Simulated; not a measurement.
# InRh3: a trial structure relaxed

The task: take a trial cell of InRh3 to zero force and stress.

Method: DFT PBE, scalar-relativistic, plane waves, PAW.

2 further runs of the same task are left out: 1 that didn't finish, 1 set aside as unsound or not needed.

## Step 1: The structure to begin with

It takes space group P6/mmm (No. 191, hexagonal). Conventional cell: a = 4.688 Å, b = 4.688 Å, c = 4.078 Å, α = 90.00°, β = 90.00°, γ = 120.00°. In (site symmetry 6/mmm) is surrounded by 12 Rh at 3.11 Å. Around Rh (site symmetry mmm) lie 4 Rh at 2.34 Å.

As a file:

```cif
data_structure
_symmetry_space_group_name_H-M 'P 1'
_symmetry_Int_Tables_number 1
_cell_length_a 4.6876
_cell_length_b 4.6876
_cell_length_c 4.0776
_cell_angle_alpha 90.000
_cell_angle_beta 90.000
_cell_angle_gamma 120.000
_cell_volume 77.59
loop_
_atom_site_label
_atom_site_type_symbol
_atom_site_fract_x
_atom_site_fract_y
_atom_site_fract_z
_atom_site_occupancy
In1 In 0.00000 0.00000 0.50000 1
Rh1 Rh 0.50000 0.00000 0.00000 1
Rh2 Rh 0.00000 0.50000 0.00000 1
Rh3 Rh 0.50000 0.50000 0.00000 1
```

Recipe of the guess: random cell by space group and Wyckoff sites (P6/mmm, No. 191). Lengths come from tabulated atomic sizes and are only a guess.

## Step 2: A first look at the guess

File input.yaml:

```yaml
crystal:
  lattice:
    - [4.68756449, 0.0, 0.0]
    - [-2.34378224, 4.05954993, 0.0]
    - [0.0, 0.0, 4.07757509]
  atoms:
    - { symbol: In, position: [0.0, 0.0, 0.5] }
    - { symbol: Rh, position: [0.5, 0.0, 0.0] }
    - { symbol: Rh, position: [0.0, 0.5, 0.0] }
    - { symbol: Rh, position: [0.5, 0.5, 0.0] }
basis:
  ecutwfc: 420
kpoints:
  mp_grid: { grid: [6, 6, 4] }
hamiltonian:
  xc: pbe
scf:
  occupations: { method: gaussian, width: 0.1 }
  lower_state_search: "off"
output:
  forces: true
  stress: true
  eigenvalues: true
```

The run is started by

```sh
dft run input.yaml --threads 1 --pin off --max-ram 2560MiB --backend cpu --events-out ev --progress --plain --runs-dir out
```

Output (excerpt; [...] marks lines left out):

```text
Warning: RAYON_NUM_THREADS=1 ignored (pool sized by the plan → 1); use --threads N
[...]
Pseudopotentials: kind: paw
Pseudopotential: In, paw, valence charge 13, recommended cutoff 420 eV (normal), In.paw
Pseudopotential: Rh, paw, valence charge 17, recommended cutoff 420 eV (normal), Rh.paw
Functional definition: PBE
[...]
Crystal: 4 atoms, lattice volume = 77.594 Å³
Basis set: ecut = 420 eV, 1531 PW (Γ), exchange–correlation on 64×64×60 points (8 copies of the dense FFT grid, shifted against one another)
Bands: 39, of which v1, the nominal top of the filled ones, is band 32 counted from 1 (31 counted from 0)
Symmetry: 24 space group operations
Space group: P6/mmm (ITA 191), of the structure as read, at distance tolerance 4.3e-5 Å
[...]
SCF converged after 7 iterations
Free energy (F): -24802.572762 eV
[...]
E sigma→0 (E₀):  -24802.557890 eV
Entropy (-TS):   -0.029744 eV (-7.436 meV/atom)
Fermi energy:    14.485057 eV
[...]
--- Forces (eV/Å), atoms counted from 1 ---
  atom   1  In     0.00000000     0.00000000     0.00000000
  atom   2  Rh    -0.00000000     0.00000000    -0.00000000
  atom   3  Rh     0.00000000    -0.00000000     0.00000000
  atom   4  Rh    -0.00000000    -0.00000000     0.00000000
[...]
--- Stress (GPa, compression-positive) ---
       25.185283       0.000000       0.000000
        0.000000      25.185283       0.000000
        0.000000       0.000000      -9.701341
  P = ⅓ Tr σ = 13.5564 GPa (135.564 kbar)
--- Band table (eV; the first three rows and the last of 21) ---
[...]
```

Wall time 3.4 s (1 thread of Arm Neoverse V1, shared host); peak memory 0.35 GiB.

Read-out: pressure 13.6 GPa, largest force 0.00 eV/Å, gap on this mesh none (metal). A guess like this is first relaxed loosely on the coarse mesh.

## Step 3: Rough relaxation on the coarse mesh

input.yaml: that of step 2 with these lines changed.

```diff
@@ -23 +23,6 @@
   eigenvalues: true
+relax:
+  adjacent_minimum: "off"
+  f_tol: 0.04
+  max_steps: 70
+  cell: { stress_tol: 0.4 }
```

The run is started by

```sh
dft run input.yaml --threads 1 --pin off --max-ram 2560MiB --backend cpu --events-out ev --progress --plain --runs-dir out
```

Output:

```text
Warning: RAYON_NUM_THREADS=1 ignored (pool sized by the plan → 1); use --threads N
Engine: dft, aarch64-unknown-linux-gnu
[... 4 set-up lines as earlier in the session ...]
  parameter kappa = 0.804
  parameter beta = 0.06672455060314922
  exchange = pbe_x(kappa = kappa, mu = beta*pi^2/3)
  correlation = pbe_c(beta = beta)
Crystal: 4 atoms, lattice volume = 77.594 Å³
Basis set: ecut = 420 eV, 1531 PW (Γ), exchange–correlation on 64×64×60 points (8 copies of the dense FFT grid, shifted against one another)
Bands: 39, of which v1, the nominal top of the filled ones, is band 32 counted from 1 (31 counted from 0)
[... 2 set-up lines as earlier in the session ...]
k-points: 21 of 144
Non-local potential: In, projectors of the file, l = 0: 2, l = 1: 2, l = 2: 2, l = 3: 2
Non-local potential: Rh, projectors of the file, l = 0: 3, l = 1: 2, l = 2: 2, l = 3: 1
PAW form: soft (Blöchl's): semilocal exchange-correlation on the pseudo side does not see the compensation charge
PAW one-centre angular grid: In, 590 points (default); XC on 64 Gauss nodes
PAW one-centre angular grid: Rh, 590 points (default); XC on 64 Gauss nodes
Initial density: superposition of atomic densities (neutral atoms: chi_scale 0, normalization atom), corrected by the library's trained network
Initial wavefunctions: pseudopotential atomic-orbital guess
Functional: x = pbe(κ = 0.804, μ = 0.2195149727645171), c = pbe(β = 0.06672455060314922)
SCF iter   1: F=—  HF=-24802.590200 eV  |F-HF|=—  |Δ(HF+E_count)|=         —  Δρ=1.67e-2  dr2=7.33e-2  ethr=1.77e-3  ⟨swp⟩=6.0  Hψ=3020  notcnv=0
preconditioner: auto → Kerker (q_TF=auto, 2.642 Å⁻¹)  [metal: Δε(μ)=0.025 eV  Ē_g=8.893 eV  σ=0.100 eV  W_gap=0.14  n_scr=20 (ndim 8)  ℏωp=26.7 eV  f_vac=0.006  D(μ)=5.44/eV (n_scr^D=70)]
SCF iter   2: F=—  HF=-24802.575928 eV  |F-HF|=—  |Δ(HF+E_count)|=   1.43e-2  Δρ=6.61e-3  dr2=1.29e-2  ethr=1.15e-4  ⟨swp⟩=1.3  Hψ=1018  notcnv=0
SCF iter   3: F=—  HF=-24802.572799 eV  |F-HF|=—  |Δ(HF+E_count)|=   3.13e-3  Δρ=1.33e-3  dr2=7.17e-4  ethr=2.02e-5  ⟨swp⟩=2.3  Hψ=1199  notcnv=0
SCF iter   4: F=—  HF=-24802.572775 eV  |F-HF|=—  |Δ(HF+E_count)|=   2.47e-5  Δρ=5.27e-4  dr2=7.62e-5  ethr=1.12e-6  ⟨swp⟩=2.8  Hψ=1441  notcnv=0
SCF iter   5: F=—  HF=-24802.572760 eV  |F-HF|=—  |Δ(HF+E_count)|=   1.46e-5  Δρ=1.16e-4  dr2=1.04e-5  ethr=1.19e-7  ⟨swp⟩=1.1  Hψ=861  notcnv=0
SCF iter   6: F=—  HF=-24802.572762 eV  |F-HF|=—  |Δ(HF+E_count)|=   1.72e-6  Δρ=5.77e-5  dr2=1.05e-6  ethr=1.63e-8  ⟨swp⟩=2.0  Hψ=1121  notcnv=0
SCF iter   7: F=-24802.572762 eV  HF=-24802.572762 eV  |F-HF|=3.78e-8  |Δ(HF+E_count)|=   2.66e-8  Δρ=1.04e-5  dr2=9.63e-8  ethr=1.56e-10  ⟨swp⟩=6.4  Hψ=3366  notcnv=0
SCF 1 converged in 7 iterations: F = -24802.572762 eV  dr2 = 9.63e-8
relax step   1: F+E_penalty+E_count = -24802.57276172 eV  Δ(F+E_penalty+E_count) = +0.000e0 eV  max|allowed force component| = 9.992e-30 eV/Å  Δτ_max = 0.0000 Å  P = +13.556 GPa  Ω = 77.594 Å³  (7 SCF iters, dr2 threshold 1.00e-7 eV, accepted)
Crystal: 4 atoms, lattice volume = 80.262 Å³
Basis set: ecut = 420 eV, 1579 PW (Γ), exchange–correlation on 64×64×60 points (8 copies of the dense FFT grid, shifted against one another)
Initial density: handed on by an earlier stage of this run
Initial wavefunctions: those handed on with the density
iter 1 solved again at ethr=4.72e-5 eV; its pass at ethr=3.10e-3 eV (dr2=3.02e-2 eV) is discarded
SCF iter   1: F=—  HF=-24803.426934 eV  |F-HF|=—  |Δ(HF+E_count)|=         —  Δρ=1.17e-2  dr2=2.98e-2  ethr=4.72e-5  ⟨swp⟩=1.2  Hψ=4306  notcnv=0
preconditioner: auto → Kerker (q_TF=auto, 2.627 Å⁻¹)  [metal: Δε(μ)=0.012 eV  Ē_g=8.584 eV  σ=0.100 eV  W_gap=0.07  n_scr=26 (ndim 8)  ℏωp=26.2 eV  f_vac=0.004  D(μ)=8.83/eV (n_scr^D=136)]
SCF iter   2: F=—  HF=-24803.425458 eV  |F-HF|=—  |Δ(HF+E_count)|=   1.48e-3  Δρ=5.64e-3  dr2=7.23e-3  ethr=4.65e-5  ⟨swp⟩=1.0  Hψ=819  notcnv=0
SCF iter   3: F=—  HF=-24803.426504 eV  |F-HF|=—  |Δ(HF+E_count)|=   1.05e-3  Δρ=1.12e-3  dr2=7.30e-4  ethr=1.13e-5  ⟨swp⟩=1.1  Hψ=821  notcnv=0
SCF iter   4: F=—  HF=-24803.426623 eV  |F-HF|=—  |Δ(HF+E_count)|=   1.19e-4  Δρ=3.02e-4  dr2=1.32e-4  ethr=1.14e-6  ⟨swp⟩=1.5  Hψ=863  notcnv=0
SCF iter   5: F=—  HF=-24803.426586 eV  |F-HF|=—  |Δ(HF+E_count)|=   3.75e-5  Δρ=1.17e-4  dr2=9.18e-6  ethr=2.06e-7  ⟨swp⟩=2.0  Hψ=1150  notcnv=0
SCF iter   6: F=—  HF=-24803.426584 eV  |F-HF|=—  |Δ(HF+E_count)|=   1.52e-6  Δρ=3.89e-5  dr2=1.37e-6  ethr=1.44e-8  ⟨swp⟩=2.0  Hψ=1054  notcnv=0
SCF iter   7: F=-24803.426585 eV  HF=-24803.426585 eV  |F-HF|=1.22e-8  |Δ(HF+E_count)|=   2.21e-7  Δρ=1.38e-5  dr2=1.23e-7  ethr=6.25e-10  ⟨swp⟩=5.5  Hψ=3071  notcnv=0
SCF 2 converged in 7 iterations: F = -24803.426585 eV  dr2 = 1.23e-7
relax step   2: F+E_penalty+E_count = -24803.42658452 eV  Δ(F+E_penalty+E_count) = -8.538e-1 eV  max|allowed force component| = 1.473e-29 eV/Å  Δτ_max = 0.0000 Å  P = -0.180 GPa  Ω = 80.262 Å³  energy of the carried Pulay correction = -2.645e-3 eV  (7 SCF iters, dr2 threshold 4.00e-7 eV, accepted)
Crystal: 4 atoms, lattice volume = 77.862 Å³
Basis set: ecut = 420 eV, 1519 PW (Γ), exchange–correlation on 64×64×60 points (8 copies of the dense FFT grid, shifted against one another)
iter 1 solved again at ethr=4.38e-5 eV; its pass at ethr=3.10e-3 eV (dr2=2.80e-2 eV) is discarded
SCF iter   1: F=—  HF=-24803.833722 eV  |F-HF|=—  |Δ(HF+E_count)|=         —  Δρ=1.07e-2  dr2=2.68e-2  ethr=4.38e-5  ⟨swp⟩=1.3  Hψ=4182  notcnv=0
preconditioner: auto → Kerker (q_TF=auto, 2.641 Å⁻¹)  [metal: Δε(μ)=0.022 eV  Ē_g=8.675 eV  σ=0.100 eV  W_gap=0.12  n_scr=26 (ndim 8)  ℏωp=26.6 eV  f_vac=0.000  D(μ)=8.35/eV (n_scr^D=124)]
SCF iter   2: F=—  HF=-24803.831034 eV  |F-HF|=—  |Δ(HF+E_count)|=   2.69e-3  Δρ=5.52e-3  dr2=6.85e-3  ethr=4.19e-5  ⟨swp⟩=1.0  Hψ=819  notcnv=0
SCF iter   3: F=—  HF=-24803.830779 eV  |F-HF|=—  |Δ(HF+E_count)|=   2.56e-4  Δρ=8.80e-4  dr2=5.42e-4  ethr=1.07e-5  ⟨swp⟩=1.1  Hψ=822  notcnv=0
SCF iter   4: F=—  HF=-24803.830818 eV  |F-HF|=—  |Δ(HF+E_count)|=   3.95e-5  Δρ=2.79e-4  dr2=8.52e-5  ethr=8.47e-7  ⟨swp⟩=1.6  Hψ=839  notcnv=0
SCF iter   5: F=—  HF=-24803.830797 eV  |F-HF|=—  |Δ(HF+E_count)|=   2.10e-5  Δρ=5.14e-5  dr2=4.00e-6  ethr=1.33e-7  ⟨swp⟩=2.0  Hψ=1055  notcnv=0
SCF iter   6: F=—  HF=-24803.830797 eV  |F-HF|=—  |Δ(HF+E_count)|=   2.46e-7  Δρ=1.96e-5  dr2=4.55e-7  ethr=6.25e-9  ⟨swp⟩=2.0  Hψ=1092  notcnv=0
SCF iter   7: F=-24803.830797 eV  HF=-24803.830797 eV  |F-HF|=2.80e-8  |Δ(HF+E_count)|=   2.48e-8  Δρ=1.00e-5  dr2=5.64e-8  ethr=6.25e-10  ⟨swp⟩=4.9  Hψ=2817  notcnv=0
SCF 3 converged in 7 iterations: F = -24803.830797 eV  dr2 = 5.64e-8
relax step   3: F+E_penalty+E_count = -24803.83079685 eV  Δ(F+E_penalty+E_count) = -4.042e-1 eV  max|allowed force component| = 7.599e-29 eV/Å  Δτ_max = 0.0000 Å  P = -1.821 GPa  Ω = 77.862 Å³  energy of the carried Pulay correction = -1.784e-3 eV  (7 SCF iters, dr2 threshold 4.00e-7 eV, accepted)
[... from here on, the SCF cycles and remarks between the steps are left out ...]
relax step   4: F+E_penalty+E_count = -24804.27492523 eV  Δ(F+E_penalty+E_count) = -4.441e-1 eV  max|allowed force component| = 1.058e-29 eV/Å  Δτ_max = 0.0000 Å  P = -3.237 GPa  Ω = 75.366 Å³  energy of the carried Pulay correction = -7.943e-4 eV  (7 SCF iters, dr2 threshold 4.00e-7 eV, accepted)
relax step   5: F+E_penalty+E_count = -24804.81958827 eV  Δ(F+E_penalty+E_count) = -5.447e-1 eV  max|allowed force component| = 3.188e-29 eV/Å  Δτ_max = 0.0000 Å  P = -3.952 GPa  Ω = 72.441 Å³  energy of the carried Pulay correction = +5.787e-4 eV  (7 SCF iters, dr2 threshold 4.00e-7 eV, accepted)
relax step   6: F+E_penalty+E_count = -24805.33633205 eV  Δ(F+E_penalty+E_count) = -5.167e-1 eV  max|allowed force component| = 2.440e-28 eV/Å  Δτ_max = 0.0000 Å  P = -2.965 GPa  Ω = 69.148 Å³  energy of the carried Pulay correction = +2.333e-3 eV  (7 SCF iters, dr2 threshold 4.00e-7 eV, accepted)
relax step   7: F+E_penalty+E_count = -24805.68300075 eV  Δ(F+E_penalty+E_count) = -3.467e-1 eV  max|allowed force component| = 2.798e-28 eV/Å  Δτ_max = 0.0000 Å  P = +0.569 GPa  Ω = 65.685 Å³  energy of the carried Pulay correction = +4.348e-3 eV  (7 SCF iters, dr2 threshold 4.00e-7 eV, accepted)
relax step   8: F+E_penalty+E_count = -24805.71990636 eV  Δ(F+E_penalty+E_count) = -3.691e-2 eV  max|allowed force component| = 7.047e-29 eV/Å  Δτ_max = 0.0000 Å  P = +4.615 GPa  Ω = 63.337 Å³  energy of the carried Pulay correction = +5.655e-3 eV  (6 SCF iters, dr2 threshold 4.00e-7 eV, accepted)
relax step   9: F+E_penalty+E_count = -24805.73903830 eV  Δ(F+E_penalty+E_count) = -1.913e-2 eV  max|allowed force component| = 2.763e-29 eV/Å  Δτ_max = 0.0000 Å  P = -2.791 GPa  Ω = 66.051 Å³  energy of the carried Pulay correction = +3.591e-3 eV  (6 SCF iters, dr2 threshold 4.00e-7 eV, accepted)
relax step  10: F+E_penalty+E_count = -24805.75175956 eV  Δ(F+E_penalty+E_count) = -1.272e-2 eV  max|allowed force component| = 2.892e-29 eV/Å  Δτ_max = 0.0000 Å  P = -0.015 GPa  Ω = 65.086 Å³  energy of the carried Pulay correction = +4.414e-3 eV  (6 SCF iters, dr2 threshold 4.00e-7 eV, accepted)
Basis set: ecut = 420 eV, 1275 PW (Γ), exchange–correlation on 72×72×40 points (8 copies of the dense FFT grid, shifted against one another)
Initial wavefunctions: pseudopotential atomic-orbital guess (no wavefunctions were taken with the density)
iter 1 solved again at ethr=1.99e-7 eV; its pass at ethr=3.10e-3 eV (dr2=1.27e-4 eV) is discarded
SCF iter   1: F=—  HF=-24805.756564 eV  |F-HF|=—  |Δ(HF+E_count)|=         —  Δρ=1.89e-3  dr2=7.64e-5  ethr=1.99e-7  ⟨swp⟩=3.0  Hψ=4812  notcnv=0
preconditioner: auto → Kerker (q_TF=auto, 2.721 Å⁻¹)  [metal: Δε(μ)=0.012 eV  Ē_g=9.489 eV  σ=0.100 eV  W_gap=0.07  n_scr=26 (ndim 8)  ℏωp=29.1 eV  f_vac=0.000  D(μ)=9.38/eV (n_scr^D=142)]
SCF iter   2: F=—  HF=-24805.759089 eV  |F-HF|=—  |Δ(HF+E_count)|=   2.52e-3  Δρ=9.63e-4  dr2=1.90e-5  ethr=1.19e-7  ⟨swp⟩=1.0  Hψ=819  notcnv=0
SCF iter   3: F=—  HF=-24805.759970 eV  |F-HF|=—  |Δ(HF+E_count)|=   8.82e-4  Δρ=5.31e-5  dr2=1.35e-7  ethr=2.97e-8  ⟨swp⟩=2.2  Hψ=1005  notcnv=0
SCF iter   4: F=—  HF=-24805.759967 eV  |F-HF|=—  |Δ(HF+E_count)|=   3.17e-6  Δρ=6.54e-6  dr2=1.48e-8  ethr=2.10e-10  ⟨swp⟩=2.0  Hψ=1371  notcnv=0
iter 5 did not close the SCF: its close was put off for the readings that it lacked (scf_convergence_deferred on its scf_iter line)
SCF iter   5: F=-24805.759967 eV  HF=-24805.759967 eV  |F-HF|=1.32e-9  |Δ(HF+E_count)|=   3.77e-9  Δρ=1.55e-6  dr2=1.91e-9  ethr=2.32e-11  ⟨swp⟩=2.3  Hψ=1236  notcnv=0
SCF iter   6: F=-24805.759967 eV  HF=-24805.759967 eV  |F-HF|=7.28e-11  |Δ(HF+E_count)|=  2.55e-10  Δρ=9.21e-7  dr2=1.65e-10  ethr=2.98e-12  ⟨swp⟩=2.9  Hψ=2736  notcnv=0
SCF 11 converged in 6 iterations: F = -24805.759967 eV  dr2 = 1.65e-10
relax step  11: F+E_penalty+E_count = -24805.75996731 eV  Δ(F+E_penalty+E_count) = -8.208e-3 eV  max|allowed force component| = 6.278e-29 eV/Å  Δτ_max = 0.0000 Å  P = +0.241 GPa  Ω = 65.086 Å³  stress off target by 2.62e-1 GPa  SCF on the basis re-selected at this cell (its energy is not comparable with the rows above)  (6 SCF iters)
basis re-selected at this cell: Δ(F+E_penalty+E_count) = -8.208e-3 eV, ΔP = +0.257 GPa vs the last step (what re-selecting the basis moved, of the pressure what is left beyond the Pulay correction that the steps carried, after the strain that the cell walked since its last selection, with what the two solves' SCF thresholds leave and, on support functions, any second-order correction that the steps lacked; it is no measure of the basis error at this ecutwfc). The dense FFT grid was sized anew with the basis: this SCF ran on 36×36×20 points, the steps before it on 32×32×30, so part of this shift can come from that change (see relax.cell in the input reference). This SCF's stress stands 2.62e-1 GPa from its target on what of the cell is left free (relax.cell.stress_tol is 4.00e-1 GPa) and its largest allowed force component is 6.28e-29 eV/Å (relax.f_tol is 4.00e-2 eV/Å): within both
SCF converged after 6 iterations
Free energy (F): -24805.759967 eV
Harris-Foulkes:  -24805.759967 eV  (|F-HF|=7.28e-11)
Internal energy: -24805.713068 eV  (E = F + TS)
E sigma→0 (E₀):  -24805.736518 eV
Entropy (-TS):   -0.046899 eV (-11.725 meV/atom)
Fermi energy:    17.924354 eV
--- Per-component energies (eV) ---
  E_band       = -369.037428
  E_kinetic    = 1966.775050
  E_local      = -6330.280343  (includes V_loc(G=0)·N_el)
  E_nonlocal   = 1438.764305
  E_hartree    = 2306.845510
  E_xc         = -879.597558
  E_vxc        = -933.250664  (∫ρ·V_xc dr)
  E_paw        = -14920.781506  (= ΣΔE_a)
  E_vpaw       = -1124.739357  (= ΣTr[D̂ρ^β])
  E_aug_tail   = 0.002637  (compensation charges beyond the density's cutoff)
  E_ewald      = -8387.441163
  E_smearing   = -0.046899  (= −TS)
  E_closure    = 0.000000  (closes the sum)
  Σ components = -24805.759967   (vs F -24805.759967, Δ=0.00e0)
--- Forces (eV/Å), atoms counted from 1 ---
  atom   1  In     0.00000000    -0.00000000     0.00000000
  atom   2  Rh     0.00000000    -0.00000000     0.00000000
  atom   3  Rh     0.00000000    -0.00000000     0.00000000
  atom   4  Rh     0.00000000     0.00000000     0.00000000
  max |Σ_I F_I| component: 8.55e-29 eV/Å
--- Stress (GPa, compression-positive) ---
        0.262456       0.000000      -0.000000
        0.000000       0.262456      -0.000000
       -0.000000      -0.000000       0.199187
  P = ⅓ Tr σ = 0.2414 GPa (2.414 kbar)
--- Band table (eV; the first three rows and the last of 21) ---
  k-point 0: bands = ["-60.1300", "-60.0423", "-60.0423", "-28.5273", "-28.2187", "-28.2187", "-27.8430", "-27.7908", "-27.7908", "-27.7387", "-27.6636", "-27.6636", "2.7394", "3.5193", "3.5193", "3.7340", "3.7340", "8.8118", "12.3954", "13.8153", "13.8153", "13.9093", "15.0654", "15.0654", "15.9988", "16.7142", "16.7142", "16.7984", "16.7984", "17.3915", "17.3915", "18.1945", "18.5867", "18.5867", "19.3380", "19.6738", "20.9890", "25.0713", "25.0713"]
  k-point 1: bands = ["-60.1176", "-60.0304", "-60.0304", "-28.5102", "-28.2036", "-28.2036", "-27.8831", "-27.8314", "-27.7983", "-27.7983", "-27.7804", "-27.7804", "3.3438", "3.4552", "3.4552", "3.5797", "3.5797", "10.0330", "12.7631", "14.0103", "14.0103", "14.1608", "14.5295", "14.5295", "14.9955", "16.8428", "16.8428", "17.4322", "17.4857", "17.4857", "17.9502", "17.9502", "19.7095", "20.0172", "20.0172", "21.0463", "21.9446", "23.2021", "24.9142"]
  k-point 2: bands = ["-60.1051", "-60.0185", "-60.0185", "-28.4931", "-28.1884", "-28.1884", "-28.0249", "-27.9309", "-27.9309", "-27.8197", "-27.7698", "-27.7698", "3.1938", "3.1938", "3.6399", "3.6399", "3.9574", "12.5757", "13.0897", "13.1169", "13.6278", "13.6278", "14.2095", "14.2095", "14.7888", "16.7803", "17.4277", "17.4277", "17.4890", "17.4890", "19.6648", "19.6648", "19.7453", "20.0960", "22.5600", "23.6447", "23.6447", "24.1397", "24.2338"]
  k-point 20: bands = ["-60.0619", "-60.0619", "-60.0185", "-28.2184", "-28.2184", "-28.0868", "-27.9779", "-27.9779", "-27.9309", "-27.9234", "-27.9234", "-27.8754", "3.1469", "3.1469", "3.6183", "3.6183", "3.9439", "12.8006", "14.2728", "14.2728", "14.5316", "14.9165", "15.1338", "15.1338", "15.2385", "15.2385", "15.7503", "15.7503", "16.8990", "17.5399", "17.5399", "18.6049", "19.4004", "20.0229", "20.4492", "20.4492", "22.7118", "22.7118", "26.6765"]
--- Relaxed structure (10 steps of the walk, 10 accepted, 1 SCFs on fresh bases) ---
  F+E_penalty+E_count = -24805.75996731 eV   max|allowed force component| = 6.278e-29 eV/Å   (the final SCF, on the basis selected at the relaxed cell)
  cell:  # Å, volume = 65.0862 Å³
    - [5.200492532613642, -3.202628724305889e-9, 1.1167870914931869e-26]
    - [-2.600246263533263, 4.503758647036002, -1.5705037389482285e-17]
    - [-1.5343302128039217e-33, -1.577477068310979e-17, 2.7788749885697097]
  atoms:
    - { symbol: In, position: [0.0, 0.0, 0.5] }
    - { symbol: Rh, position: [0.5, 7.038163086105015e-45, 9.186609603229698e-37] }
    - { symbol: Rh, position: [2.7755575615628914e-17, 0.5, 3.851859888774472e-34] }
    - { symbol: Rh, position: [0.5, 0.49999999999999994, 0.0] }
```

Run time: 40 s. Hardware: 1 thread of Arm Neoverse V1, shared host; peak memory 0.37 GiB.

Relaxation path:

```csv
step,energy from step 1 (eV/cell),largest force component (eV/Å),pressure (GPa),volume (Å³)
1,0.0000,0.0000,13.56,77.59
2,-0.8538,0.0000,-0.18,80.26
3,-1.2580,0.0000,-1.82,77.86
4,-1.7022,0.0000,-3.24,75.37
5,-2.2468,0.0000,-3.95,72.44
6,-2.7636,0.0000,-2.96,69.15
7,-3.1102,0.0000,0.57,65.69
8,-3.1471,0.0000,4.62,63.34
9,-3.1663,0.0000,-2.79,66.05
10,-3.1790,0.0000,-0.02,65.09
11,-3.1872,0.0000,0.24,65.09
```

Step 1 is the start. Step 11 repeats the geometry before it on a plane-wave basis chosen anew for that cell, so its energy need not be comparable with the rows above.

|  | before | after | change |
| --- | --- | --- | --- |
| a (Å) | 4.688 | 5.200 | +10.9 % |
| b (Å) | 4.688 | 5.200 | +10.9 % |
| c (Å) | 4.078 | 2.779 | -31.8 % |
| volume (Å³/atom) | 19.40 | 16.27 | -16.1 % |
| shortest distance (Å) | 2.344 | 2.600 | +10.9 % |
| space group (0.01 Å) | P6/mmm | P6/mmm | same |

Forces and stress were held to the start's 24 operations: a distortion of lower symmetry was not tested.

## Step 4: Another rough relaxation

The end of the coarse run is made exact in the group found at a tolerance of 0.06 Å and reduced to its primitive cell.

input.yaml: that of step 3 with these lines changed.

```diff
@@ -2,5 +2,5 @@
   lattice:
-    - [4.68756449, 0.0, 0.0]
-    - [-2.34378224, 4.05954993, 0.0]
-    - [0.0, 0.0, 4.07757509]
+    - [5.2004925326, 0.0, 0.0]
+    - [-2.6002462663, 4.5037586454, 0.0]
+    - [0.0, 0.0, 2.7788749886]
   atoms:
@@ -13,3 +13,3 @@
 kpoints:
-  mp_grid: { grid: [6, 6, 4] }
+  mp_grid: { grid: [6, 6, 6] }
 hamiltonian:
```

The run is started by

```sh
dft run input.yaml --threads 1 --pin off --max-ram 2560MiB --backend cpu --events-out ev --progress --plain --runs-dir out
```

Output (excerpt; [...] marks lines left out):

```text
[...]
relax step   4: F+E_penalty+E_count = -24805.49068982 eV  Δ(F+E_penalty+E_count) = -3.677e-4 eV  max|allowed force component| = 1.572e-28 eV/Å  Δτ_max = 0.0000 Å  P = -0.138 GPa  Ω = 65.708 Å³  stress off target by 1.75e-1 GPa  SCF on the basis re-selected at this cell (its energy is not [...]
SCF converged after 7 iterations
Free energy (F): -24805.490690 eV
[...]
E sigma→0 (E₀):  -24805.472966 eV
[...]
  cell:  # Å, volume = 65.7083 Å³
    - [5.202601784912931, 0.0, 0.0]
    - [-2.6013008924564653, 4.505585311508863, 0.0]
    - [0.0, 0.0, 2.80316243483061]
  atoms:
    - { symbol: In, position: [-8.313022262741914e-37, -3.563560454017354e-36, 0.5] }
    - { symbol: Rh, position: [0.49999999999999994, 3.563560454017354e-36, 0.0] }
    - { symbol: Rh, position: [0.0, 0.49999999999999994, 0.0] }
    - { symbol: Rh, position: [0.49999999999999994, 0.49999999999999994, 0.0] }
```

It took 15 s on 1 thread of Arm Neoverse V1, shared host; peak memory 0.37 GiB.

[end of part 1 of 2]
